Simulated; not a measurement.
# WI6: a trial structure relaxed, part 2 of 3

Where does this trial cell of WI6 go when cell and atoms are let free?

DFT PBE, scalar-relativistic, plane waves, PAW. The steps go on from the part before.

### 4 Full relaxation

The end of the coarse run is made exact in the group found at a tolerance of 0.06 Å and reduced to its primitive cell.

The input, input.yaml:

```yaml
crystal:
  lattice:
    - [8.4612498958, 0.0, 0.0]
    - [0.0, 8.4612498958, 0.0]
    - [0.0, 0.0, 8.4612498958]
  atoms:
    - { symbol: W, position: [0.0, 0.0, 0.0] }
    - { symbol: I, position: [0.1619710997, 0.5, 0.5] }
    - { symbol: I, position: [0.5, 0.1619710997, 0.5] }
    - { symbol: I, position: [0.8380289003, 0.5, 0.5] }
    - { symbol: I, position: [0.5, 0.8380289003, 0.5] }
    - { symbol: I, position: [0.5, 0.5, 0.1619710997] }
    - { symbol: I, position: [0.5, 0.5, 0.8380289003] }
basis:
  ecutwfc: 420
kpoints:
  mp_grid: { grid: [6, 6, 6] }
hamiltonian:
  xc: pbe
scf:
  occupations: { method: gaussian, width: 0.1 }
output:
  forces: true
  stress: true
  eigenvalues: true
relax:
  adjacent_minimum: "off"
  f_tol: 0.01
  max_steps: 80
  cell: { stress_tol: 0.05 }
```

On the command line:

```bash
dft run input.yaml --threads 1 --pin off --max-ram 2048MiB --backend cpu --events-out ev --progress --plain --runs-dir out
```

The program printed:

```text
Warning: RAYON_NUM_THREADS=1 ignored (pool sized by the plan → 1); use --threads N
Engine: dft, x86_64-unknown-linux-gnu
Pseudopotentials: kind: paw
Pseudopotential: W, paw, valence charge 14, recommended cutoff 420 eV (normal), W.paw
Pseudopotential: I, paw, valence charge 17, recommended cutoff 420 eV (normal), I.paw
Functional definition: PBE
  parameter kappa = 0.804
  parameter beta = 0.06672455060314922
  exchange = pbe_x(kappa = kappa, mu = beta*pi^2/3)
  correlation = pbe_c(beta = beta)
Crystal: 7 atoms, lattice volume = 605.764 Å³
Basis set: ecut = 420 eV, 11753 PW (Γ), exchange–correlation on 120×120×120 points (8 copies of the dense FFT grid, shifted against one another)
Bands: 70, of which v1, the nominal top of the filled ones, is band 58 counted from 1 (57 counted from 0)
Symmetry: 48 space group operations
Space group: Pm-3m (ITA 221), of the structure as read, at distance tolerance 8.5e-5 Å
k-points: 20 of 216
Non-local potential: W, projectors of the file, l = 0: 3, l = 1: 2, l = 2: 2, l = 3: 1
Non-local potential: I, projectors of the file, l = 0: 2, l = 1: 2, l = 2: 2, l = 3: 2
PAW form: soft (Blöchl's): semilocal exchange-correlation on the pseudo side does not see the compensation charge
PAW one-centre angular grid: W, 590 points (default); XC on 64 Gauss nodes
PAW one-centre angular grid: I, 590 points (default); XC on 64 Gauss nodes
Initial density: superposition of atomic densities (neutral atoms: chi_scale 0, normalization atom), corrected by the library's trained network
Initial wavefunctions: pseudopotential atomic-orbital guess
Functional: x = pbe(κ = 0.804, μ = 0.2195149727645171), c = pbe(β = 0.06672455060314922)
SCF iter   1: F=—  HF=-55452.259812 eV  |F-HF|=—  |Δ(HF+E_count)|=         —  Δρ=4.37e-2  dr2=6.69e1  ethr=1.77e-3  ⟨swp⟩=12.4  Hψ=6673  notcnv=0  defer=5
preconditioner: auto → LDOS  [metal: Δε(μ)=0.066 eV  Ē_g=6.228 eV  σ=0.100 eV  W_gap=0.35  n_scr=80 (ndim 8)  ℏωp=9.8 eV  f_vac=0.450  D(μ)=18.77/eV (n_scr^D=146)  β→1.0]
SCF iter   2: F=—  HF=-55450.516499 eV  |F-HF|=—  |Δ(HF+E_count)|=    1.74e0  Δρ=1.62e-2  dr2=8.38e0  ethr=1.77e-3  ⟨swp⟩=4.0  Hψ=1821  notcnv=0  defer=35
SCF iter   3: F=—  HF=-55450.225572 eV  |F-HF|=—  |Δ(HF+E_count)|=   2.91e-1  Δρ=6.54e-3  dr2=1.18e0  ethr=1.77e-3  ⟨swp⟩=3.0  Hψ=1642  notcnv=0  defer=42
SCF iter   4: F=—  HF=-55450.177332 eV  |F-HF|=—  |Δ(HF+E_count)|=   4.82e-2  Δρ=2.87e-3  dr2=1.94e-1  ethr=1.01e-3  ⟨swp⟩=2.0  Hψ=1607  notcnv=0  defer=52
SCF iter   5: F=—  HF=-55450.182555 eV  |F-HF|=—  |Δ(HF+E_count)|=   5.22e-3  Δρ=3.74e-3  dr2=4.69e-1  ethr=1.68e-4  ⟨swp⟩=2.0  Hψ=1666  notcnv=0  defer=54  recentre
SCF iter   6: F=—  HF=-55450.174075 eV  |F-HF|=—  |Δ(HF+E_count)|=   8.48e-3  Δρ=6.53e-4  dr2=4.52e-3  ethr=1.68e-4  ⟨swp⟩=1.8  Hψ=1484  notcnv=0  defer=56
SCF iter   7: F=—  HF=-55450.173432 eV  |F-HF|=—  |Δ(HF+E_count)|=   6.42e-4  Δρ=5.58e-4  dr2=4.67e-3  ethr=3.90e-6  ⟨swp⟩=2.0  Hψ=1848  notcnv=0  defer=56
SCF iter   8: F=—  HF=-55450.172701 eV  |F-HF|=—  |Δ(HF+E_count)|=   7.31e-4  Δρ=1.47e-4  dr2=4.72e-4  ethr=3.90e-6  ⟨swp⟩=1.9  Hψ=1359  notcnv=0  defer=56
SCF iter   9: F=—  HF=-55450.172748 eV  |F-HF|=—  |Δ(HF+E_count)|=   4.64e-5  Δρ=1.29e-4  dr2=3.61e-4  ethr=4.07e-7  ⟨swp⟩=2.0  Hψ=1887  notcnv=0  defer=56
SCF iter  10: F=—  HF=-55450.172727 eV  |F-HF|=—  |Δ(HF+E_count)|=   2.07e-5  Δρ=6.39e-5  dr2=9.13e-5  ethr=3.11e-7  ⟨swp⟩=1.0  Hψ=1342  notcnv=0  defer=56
SCF iter  11: F=—  HF=-55450.172601 eV  |F-HF|=—  |Δ(HF+E_count)|=   1.26e-4  Δρ=2.19e-5  dr2=1.30e-5  ethr=7.87e-8  ⟨swp⟩=1.0  Hψ=1351  notcnv=0  defer=56
SCF iter  12: F=—  HF=-55450.172600 eV  |F-HF|=—  |Δ(HF+E_count)|=   3.07e-7  Δρ=5.40e-6  dr2=1.03e-6  ethr=1.12e-8  ⟨swp⟩=1.0  Hψ=1342  notcnv=0  defer=56
SCF iter  13: F=-55450.172600 eV  HF=-55450.172600 eV  |F-HF|=1.05e-9  |Δ(HF+E_count)|=   3.15e-8  Δρ=3.71e-7  dr2=1.92e-9  ethr=8.62e-11  ⟨swp⟩=16.8  Hψ=6605  notcnv=0
SCF 1 converged in 13 iterations: F = -55450.172600 eV  dr2 = 1.92e-9
relax step   1: F+E_penalty+E_count = -55450.17260046 eV  Δ(F+E_penalty+E_count) = +0.000e0 eV  max|allowed force component| = 1.142e-2 eV/Å  Δτ_max = 0.0000 Å  P = +0.067 GPa  Ω = 605.764 Å³  (13 SCF iters, dr2 threshold 1.00e-7 eV, accepted)
Crystal: 7 atoms, lattice volume = 609.538 Å³
Basis set: ecut = 420 eV, 11837 PW (Γ), exchange–correlation on 120×120×120 points (8 copies of the dense FFT grid, shifted against one another)
Initial density: handed on by an earlier stage of this run
Initial wavefunctions: those handed on with the density
iter 1 solved again at ethr=4.40e-7 eV; its pass at ethr=3.10e-3 eV (dr2=5.11e-4 eV) is discarded
SCF iter   1: F=—  HF=-55450.174296 eV  |F-HF|=—  |Δ(HF+E_count)|=         —  Δρ=2.18e-4  dr2=3.96e-4  ethr=4.40e-7  ⟨swp⟩=3.0  Hψ=7471  notcnv=0
preconditioner: auto → LDOS  [metal: Δε(μ)=0.062 eV  Ē_g=6.936 eV  σ=0.100 eV  W_gap=0.33  n_scr=80 (ndim 8)  ℏωp=10.4 eV  f_vac=0.453  D(μ)=55.88/eV (n_scr^D=738)  β→1.0]
SCF iter   2: F=—  HF=-55450.174317 eV  |F-HF|=—  |Δ(HF+E_count)|=   2.10e-5  Δρ=1.43e-4  dr2=2.05e-4  ethr=3.41e-7  ⟨swp⟩=2.0  Hψ=2511  notcnv=0
SCF iter   3: F=—  HF=-55450.174261 eV  |F-HF|=—  |Δ(HF+E_count)|=   5.58e-5  Δρ=3.45e-5  dr2=1.88e-5  ethr=1.77e-7  ⟨swp⟩=2.0  Hψ=2511  notcnv=0
SCF iter   4: F=—  HF=-55450.174242 eV  |F-HF|=—  |Δ(HF+E_count)|=   1.91e-5  Δρ=1.09e-5  dr2=2.59e-6  ethr=1.62e-8  ⟨swp⟩=2.8  Hψ=2454  notcnv=0
SCF iter   5: F=—  HF=-55450.174158 eV  |F-HF|=—  |Δ(HF+E_count)|=   8.39e-5  Δρ=3.78e-6  dr2=2.52e-7  ethr=2.24e-9  ⟨swp⟩=1.3  Hψ=1418  notcnv=0
SCF iter   6: F=—  HF=-55450.174158 eV  |F-HF|=—  |Δ(HF+E_count)|=   6.84e-9  Δρ=1.47e-6  dr2=3.72e-8  ethr=2.17e-10  ⟨swp⟩=2.0  Hψ=1760  notcnv=0
SCF iter   7: F=-55450.174158 eV  HF=-55450.174158 eV  |F-HF|=1.31e-10  |Δ(HF+E_count)|=  7.57e-10  Δρ=1.95e-7  dr2=2.26e-10  ethr=9.79e-12  ⟨swp⟩=7.2  Hψ=5689  notcnv=0
SCF 2 converged in 7 iterations: F = -55450.174158 eV  dr2 = 2.26e-10
relax step   2: F+E_penalty+E_count = -55450.17415838 eV  Δ(F+E_penalty+E_count) = -1.558e-3 eV  max|allowed force component| = 7.198e-3 eV/Å  Δτ_max = 0.0038 Å  P = +0.063 GPa  Ω = 609.538 Å³  energy of the carried Pulay correction = -1.894e-4 eV  (7 SCF iters, dr2 threshold 1.14e-8 eV, accepted)
Crystal: 7 atoms, lattice volume = 639.018 Å³
Basis set: ecut = 420 eV, 12533 PW (Γ), exchange–correlation on 120×120×120 points (8 copies of the dense FFT grid, shifted against one another)
iter 1 solved again at ethr=8.07e-5 eV; its pass at ethr=3.10e-3 eV (dr2=9.36e-2 eV) is discarded
SCF iter   1: F=—  HF=-55450.172915 eV  |F-HF|=—  |Δ(HF+E_count)|=         —  Δρ=1.71e-3  dr2=9.15e-2  ethr=8.07e-5  ⟨swp⟩=1.2  Hψ=6646  notcnv=0
preconditioner: auto → LDOS  [insulator: Δε(μ)=0.109 eV  Ē_g=6.888 eV  σ=0.100 eV  W_gap=0.51  n_scr=80 (ndim 8)  ℏωp=10.2 eV  f_vac=0.467  D(μ)=54.76/eV (n_scr^D=690)  ε∞_Penn≈3.2  β→1.0]
SCF iter   2: F=—  HF=-55450.168965 eV  |F-HF|=—  |Δ(HF+E_count)|=   3.95e-3  Δρ=5.75e-4  dr2=7.67e-3  ethr=7.88e-5  ⟨swp⟩=1.2  Hψ=1404  notcnv=0
SCF iter   3: F=—  HF=-55450.169305 eV  |F-HF|=—  |Δ(HF+E_count)|=   3.40e-4  Δρ=6.24e-4  dr2=4.06e-3  ethr=6.61e-6  ⟨swp⟩=2.0  Hψ=2621  notcnv=0
SCF iter   4: F=—  HF=-55450.168151 eV  |F-HF|=—  |Δ(HF+E_count)|=   1.15e-3  Δρ=1.09e-4  dr2=2.56e-4  ethr=3.50e-6  ⟨swp⟩=2.0  Hψ=2505  notcnv=0
SCF iter   5: F=—  HF=-55450.168145 eV  |F-HF|=—  |Δ(HF+E_count)|=   6.70e-6  Δρ=4.96e-5  dr2=5.34e-5  ethr=2.21e-7  ⟨swp⟩=2.0  Hψ=1825  notcnv=0
SCF iter   6: F=—  HF=-55450.168093 eV  |F-HF|=—  |Δ(HF+E_count)|=   5.20e-5  Δρ=2.24e-5  dr2=1.11e-5  ethr=4.60e-8  ⟨swp⟩=2.0  Hψ=1676  notcnv=0
SCF iter   7: F=—  HF=-55450.168098 eV  |F-HF|=—  |Δ(HF+E_count)|=   5.06e-6  Δρ=7.51e-6  dr2=9.73e-7  ethr=9.56e-9  ⟨swp⟩=3.2  Hψ=2905  notcnv=0
SCF iter   8: F=—  HF=-55450.168010 eV  |F-HF|=—  |Δ(HF+E_count)|=   8.82e-5  Δρ=1.76e-6  dr2=4.63e-8  ethr=8.39e-10  ⟨swp⟩=3.0  Hψ=2900  notcnv=0
SCF iter   9: F=—  HF=-55450.168010 eV  |F-HF|=—  |Δ(HF+E_count)|=   5.18e-9  Δρ=7.22e-7  dr2=1.44e-8  ethr=8.53e-12  ⟨swp⟩=9.1  Hψ=6254  notcnv=0
SCF iter  10: F=-55450.168010 eV  HF=-55450.168010 eV  |F-HF|=3.64e-10  |Δ(HF+E_count)|=   1.76e-9  Δρ=1.81e-7  dr2=6.70e-10  ethr=8.53e-12  ⟨swp⟩=5.0  Hψ=4530  notcnv=0
SCF 3 converged in 10 iterations: F = -55450.168010 eV  dr2 = 6.70e-10
relax step   3: F+E_penalty+E_count = -55450.16800955 eV  Δ(F+E_penalty+E_count) = +6.149e-3 eV  max|allowed force component| = 2.259e-1 eV/Å  Δτ_max = 0.0087 Å  P = -0.171 GPa  Ω = 639.018 Å³  energy of the carried Pulay correction = -1.630e-3 eV  (10 SCF iters, dr2 threshold 9.89e-9 eV, rejected (line search))
[... 16 lines left out ...]
relax step   4: F+E_penalty+E_count = -55450.17834969 eV  Δ(F+E_penalty+E_count) = -4.191e-3 eV  max|allowed force component| = 3.100e-3 eV/Å  Δτ_max = 0.0130 Å  P = +0.038 GPa  Ω = 623.919 Å³  energy of the carried Pulay correction = -9.006e-4 eV  (11 SCF iters, accepted)
[... 15 lines left out ...]
relax step   5: F+E_penalty+E_count = -55450.17997740 eV  Δ(F+E_penalty+E_count) = -1.628e-3 eV  max|allowed force component| = 2.161e-2 eV/Å  Δτ_max = 0.0190 Å  P = +0.016 GPa  Ω = 645.588 Å³  energy of the carried Pulay correction = -1.941e-3 eV  (10 SCF iters, accepted)
[... 10 lines left out ...]
relax step   6: F+E_penalty+E_count = -55450.18005475 eV  Δ(F+E_penalty+E_count) = -7.734e-5 eV  max|allowed force component| = 9.559e-3 eV/Å  Δτ_max = 0.0021 Å  P = -0.007 GPa  Ω = 645.497 Å³  energy of the carried Pulay correction = -1.937e-3 eV  (6 SCF iters, dr2 threshold 2.92e-8 eV, accepted)
Initial wavefunctions: pseudopotential atomic-orbital guess (no wavefunctions were taken with the density)
iter 1 solved again at ethr=9.17e-7 eV; its pass at ethr=3.10e-3 eV (dr2=1.06e-3 eV) is discarded
SCF iter   1: F=—  HF=-55450.119071 eV  |F-HF|=—  |Δ(HF+E_count)|=         —  Δρ=6.15e-4  dr2=6.30e-4  ethr=9.17e-7  ⟨swp⟩=3.6  Hψ=9793  notcnv=0
preconditioner: auto → LDOS  [metal: Δε(μ)=0.052 eV  Ē_g=6.868 eV  σ=0.100 eV  W_gap=0.29  n_scr=80 (ndim 8)  ℏωp=10.1 eV  f_vac=0.469  D(μ)=54.62/eV (n_scr^D=618)  β→1.0]
SCF iter   2: F=—  HF=-55450.182028 eV  |F-HF|=—  |Δ(HF+E_count)|=   6.30e-2  Δρ=1.54e-4  dr2=5.93e-4  ethr=5.43e-7  ⟨swp⟩=4.1  Hψ=2938  notcnv=0
SCF iter   3: F=—  HF=-55450.178530 eV  |F-HF|=—  |Δ(HF+E_count)|=   3.50e-3  Δρ=9.26e-5  dr2=8.03e-5  ethr=5.11e-7  ⟨swp⟩=2.0  Hψ=1919  notcnv=0
SCF iter   4: F=—  HF=-55450.181364 eV  |F-HF|=—  |Δ(HF+E_count)|=   2.83e-3  Δρ=4.40e-5  dr2=3.52e-5  ethr=6.93e-8  ⟨swp⟩=3.0  Hψ=2905  notcnv=0
SCF iter   5: F=—  HF=-55450.181431 eV  |F-HF|=—  |Δ(HF+E_count)|=   6.77e-5  Δρ=3.19e-5  dr2=1.53e-5  ethr=3.03e-8  ⟨swp⟩=2.8  Hψ=2502  notcnv=0
SCF iter   6: F=—  HF=-55450.181827 eV  |F-HF|=—  |Δ(HF+E_count)|=   3.95e-4  Δρ=1.93e-5  dr2=7.17e-6  ethr=1.32e-8  ⟨swp⟩=2.0  Hψ=1764  notcnv=0
SCF iter   7: F=—  HF=-55450.181770 eV  |F-HF|=—  |Δ(HF+E_count)|=   5.67e-5  Δρ=1.14e-5  dr2=1.82e-6  ethr=6.18e-9  ⟨swp⟩=2.0  Hψ=1719  notcnv=0
SCF iter   8: F=—  HF=-55450.181772 eV  |F-HF|=—  |Δ(HF+E_count)|=   2.27e-6  Δρ=4.92e-6  dr2=3.33e-7  ethr=1.57e-9  ⟨swp⟩=2.0  Hψ=1761  notcnv=0
SCF iter   9: F=—  HF=-55450.181772 eV  |F-HF|=—  |Δ(HF+E_count)|=   1.56e-7  Δρ=1.74e-6  dr2=1.78e-8  ethr=2.87e-10  ⟨swp⟩=2.0  Hψ=1770  notcnv=0
SCF iter  10: F=—  HF=-55450.181772 eV  |F-HF|=—  |Δ(HF+E_count)|=   2.96e-9  Δρ=4.83e-7  dr2=6.35e-10  ethr=1.54e-11  ⟨swp⟩=2.0  Hψ=1897  notcnv=0
SCF iter  11: F=—  HF=-55450.181772 eV  |F-HF|=—  |Δ(HF+E_count)|=  2.18e-10  Δρ=1.57e-7  dr2=1.27e-10  ethr=1.00e-12  ⟨swp⟩=2.0  Hψ=1930  notcnv=0
SCF iter  12: F=-55450.181772 eV  HF=-55450.181772 eV  |F-HF|=1.46e-11  |Δ(HF+E_count)|=    0.00e0  Δρ=7.94e-8  dr2=3.61e-11  ethr=1.00e-12  ⟨swp⟩=8.8  Hψ=5955  notcnv=0
SCF 7 converged in 12 iterations: F = -55450.181772 eV  dr2 = 3.61e-11
relax step   7: F+E_penalty+E_count = -55450.18177249 eV  Δ(F+E_penalty+E_count) = -1.718e-3 eV  max|allowed force component| = 9.572e-3 eV/Å  Δτ_max = 0.0000 Å  P = -0.009 GPa  Ω = 645.497 Å³  stress off target by 8.69e-3 GPa  SCF on the basis re-selected at this cell (its energy is not comparable with the rows above)  (12 SCF iters)
basis re-selected at this cell: Δ(F+E_penalty+E_count) = -1.718e-3 eV, ΔP = -0.002 GPa vs the last step (what re-selecting the basis moved, of the pressure what is left beyond the Pulay correction that the steps carried, after the strain that the cell walked since its last selection, with what the two solves' SCF thresholds leave and, on support functions, any second-order correction that the steps lacked; it is no measure of the basis error at this ecutwfc). This SCF's stress stands 8.69e-3 GPa from its target on what of the cell is left free (relax.cell.stress_tol is 5.00e-2 GPa) and its largest allowed force component is 9.57e-3 eV/Å (relax.f_tol is 1.00e-2 eV/Å): within both
SCF converged after 12 iterations
Free energy (F): -55450.181772 eV
Harris-Foulkes:  -55450.181772 eV  (|F-HF|=1.46e-11)
Internal energy: -55449.908762 eV  (E = F + TS)
E sigma→0 (E₀):  -55450.045267 eV
Entropy (-TS):   -0.273010 eV (-39.001 meV/atom)
Fermi energy:    -0.541687 eV
--- Per-component energies (eV) ---
  E_band       = -3335.254187
  E_kinetic    = 1559.605596
  E_local      = -20941.579826  (includes V_loc(G=0)·N_el)
  E_nonlocal   = -539.936017
  E_hartree    = 10093.344594
  E_xc         = -1017.930666
  E_vxc        = -986.404765  (∫ρ·V_xc dr)
  E_paw        = -37454.630172  (= ΣΔE_a)
  E_vpaw       = -2613.628272  (= ΣTr[D̂ρ^β])
  E_aug_tail   = -0.000105  (compensation charges beyond the density's cutoff)
  E_ewald      = -7148.782167
  E_smearing   = -0.273010  (= −TS)
  E_closure    = -0.000000  (closes the sum)
  Σ components = -55450.181772   (vs F -55450.181772, Δ=0.00e0)
--- Forces (eV/Å), atoms counted from 1 ---
  atom   1  W     -0.00000000    -0.00000000     0.00000000
  atom   2  I     -0.00957236     0.00000000    -0.00000000
  atom   3  I     -0.00000000    -0.00957236    -0.00000000
  atom   4  I      0.00957236    -0.00000000     0.00000000
  atom   5  I      0.00000000     0.00957236     0.00000000
  atom   6  I      0.00000000    -0.00000000    -0.00957236
  atom   7  I     -0.00000000     0.00000000     0.00957236
  max |Σ_I F_I| component: 1.71e-17 eV/Å
--- Stress (GPa, compression-positive) ---
       -0.008688       0.000000       0.000000
        0.000000      -0.008688      -0.000000
        0.000000      -0.000000      -0.008688
  P = ⅓ Tr σ = -0.0087 GPa (-0.087 kbar)
--- Band table (eV; the first three rows and the last of 20) ---
  k-point 0: bands = ["-75.2670", "-45.5516", "-45.5514", "-45.5514", "-45.4566", "-45.4566", "-45.4566", "-45.3914", "-45.3914", "-45.3914", "-45.3913", "-45.3913", "-45.3913", "-45.3658", "-45.3658", "-45.3658", "-45.3653", "-45.3653", "-45.3653", "-45.0244", "-45.0244", "-45.0244", "-45.0244", "-45.0244", "-45.0242", "-45.0222", "-45.0221", "-45.0221", "-45.0221", "-45.0221", "-45.0221", "-39.4170", "-39.4170", "-39.4170", "-13.7348", "-13.5723", "-13.5723", "-11.6900", "-11.6900", "-11.6900", "-5.2505", "-4.1280", "-4.1280", "-2.8787", "-2.8787", "-2.8787", "-2.6596", "-2.6596", "-2.6596", "-1.8276", "-1.8276", "-1.8276", "-1.4159", "-0.6995", "-0.6995", "-0.6995", "-0.5233", "-0.5233", "-0.5184", "-0.5184", "-0.5184", "0.4175", "0.4175", "0.4175", "3.3803", "3.3803", "3.3803", "3.8439", "4.7800", "4.7800"]
  k-point 1: bands = ["-75.2670", "-45.5516", "-45.5514", "-45.5514", "-45.4566", "-45.4566", "-45.4566", "-45.3914", "-45.3914", "-45.3914", "-45.3913", "-45.3913", "-45.3913", "-45.3658", "-45.3658", "-45.3658", "-45.3654", "-45.3654", "-45.3653", "-45.0244", "-45.0244", "-45.0244", "-45.0244", "-45.0244", "-45.0242", "-45.0222", "-45.0221", "-45.0221", "-45.0221", "-45.0221", "-45.0221", "-39.4171", "-39.4171", "-39.4171", "-13.7260", "-13.5821", "-13.5723", "-11.6900", "-11.6900", "-11.6894", "-5.1982", "-4.2220", "-4.1280", "-2.8758", "-2.8758", "-2.8406", "-2.6924", "-2.6924", "-2.6605", "-1.8274", "-1.7443", "-1.7443", "-1.4106", "-0.7798", "-0.7798", "-0.6995", "-0.5229", "-0.5226", "-0.5186", "-0.5182", "-0.5182", "0.4040", "0.4447", "0.4447", "3.1864", "3.3711", "3.3711", "4.0757", "4.8760", "4.9189"]
  k-point 2: bands = ["-75.2670", "-45.5515", "-45.5514", "-45.5514", "-45.4566", "-45.4566", "-45.4566", "-45.3914", "-45.3914", "-45.3914", "-45.3913", "-45.3913", "-45.3913", "-45.3658", "-45.3657", "-45.3657", "-45.3655", "-45.3655", "-45.3653", "-45.0244", "-45.0244", "-45.0244", "-45.0244", "-45.0244", "-45.0242", "-45.0222", "-45.0221", "-45.0221", "-45.0221", "-45.0221", "-45.0221", "-39.4171", "-39.4171", "-39.4170", "-13.7034", "-13.6069", "-13.5723", "-11.6900", "-11.6900", "-11.6881", "-5.0582", "-4.4356", "-4.1279", "-2.8667", "-2.8667", "-2.7746", "-2.7522", "-2.7522", "-2.6621", "-1.8270", "-1.5426", "-1.5426", "-1.3993", "-0.9787", "-0.9787", "-0.6994", "-0.5221", "-0.5211", "-0.5191", "-0.5177", "-0.5177", "0.3773", "0.4937", "0.4937", "2.9658", "3.3530", "3.3530", "4.4222", "5.1562", "5.2316"]
  k-point 19: bands = ["-75.2670", "-45.5514", "-45.5514", "-45.5514", "-45.4567", "-45.4565", "-45.4565", "-45.3916", "-45.3916", "-45.3916", "-45.3911", "-45.3911", "-45.3911", "-45.3656", "-45.3656", "-45.3656", "-45.3656", "-45.3656", "-45.3656", "-45.0244", "-45.0244", "-45.0244", "-45.0243", "-45.0243", "-45.0243", "-45.0221", "-45.0221", "-45.0221", "-45.0221", "-45.0221", "-45.0219", "-39.4170", "-39.4170", "-39.4170", "-13.6255", "-13.6255", "-13.6255", "-11.9283", "-11.5701", "-11.5701", "-4.5655", "-4.5655", "-4.5655", "-3.1059", "-3.1059", "-3.1059", "-2.3826", "-2.3826", "-2.3826", "-1.3991", "-1.3458", "-1.3458", "-1.3458", "-1.1436", "-1.1436", "-1.1436", "-1.0272", "-0.5190", "-0.5190", "-0.5184", "-0.5184", "-0.5184", "1.1243", "1.1243", "3.2251", "3.2251", "3.2251", "5.1109", "5.2070", "5.2070"]
--- Relaxed structure (6 steps of the walk, 5 accepted, 1 SCFs on fresh bases) ---
  F+E_penalty+E_count = -55450.18177249 eV   max|allowed force component| = 9.572e-3 eV/Å   (the final SCF, on the basis selected at the relaxed cell)
  cell:  # Å, volume = 645.4967 Å³
    - [8.642339759964587, 1.1896629760641988e-33, 1.191669153089602e-33]
    - [-1.1214529572004841e-33, 8.642339759964587, 9.62964972193618e-35]
    - [1.191669153089602e-33, 9.62964972193618e-35, 8.642339759964587]
  atoms:
    - { symbol: W, position: [-8.786561411509796e-20, 5.857707607673186e-20, 5.857707607673187e-20] }
    - { symbol: I, position: [0.1579781428590468, 0.5, 0.5] }
    - { symbol: I, position: [0.5, 0.1579781428590468, 0.5] }
    - { symbol: I, position: [0.8420218571409531, 0.5, 0.5] }
    - { symbol: I, position: [0.5, 0.8420218571409531, 0.5] }
    - { symbol: I, position: [0.5, 0.5, 0.1579781428590468] }
    - { symbol: I, position: [0.5, 0.5, 0.8420218571409531] }
```

Run time: 8.1 min. Hardware: 1 thread of Intel Xeon Platinum 8259CL at 2.50GHz (Skylake/Cascade Lake), shared host; peak memory 1.1 GiB.

Relaxation path:

```csv
step,energy from step 1 (eV/cell),largest force component (eV/Å),pressure (GPa),volume (Å³)
1,0.0000,0.0114,0.07,605.76
2,-0.0016,0.0072,0.06,609.54
3,0.0046,0.2259,-0.17,639.02
4,-0.0058,0.0031,0.04,623.92
5,-0.0074,0.0216,0.02,645.59
6,-0.0075,0.0096,-0.01,645.50
7,-0.0092,0.0096,-0.01,645.50
```

Step 1 is the start. Step 7 repeats the geometry before it on a plane-wave basis chosen anew for that cell, so its energy need not be comparable with the rows above. Step 3 was tried and not accepted.

|  | before | after | change |
| --- | --- | --- | --- |
| a (Å) | 8.461 | 8.642 | +2.1 % |
| b (Å) | 8.461 | 8.642 | +2.1 % |
| c (Å) | 8.461 | 8.642 | +2.1 % |
| volume (Å³/atom) | 86.54 | 92.21 | +6.6 % |
| shortest distance (Å) | 2.741 | 2.731 | -0.4 % |
| space group (0.01 Å) | Pm-3m | Pm-3m | same |

Forces and stress were held to the start's 48 operations: a distortion of lower symmetry was not tested.

(Part 2 of 3 ends here.)
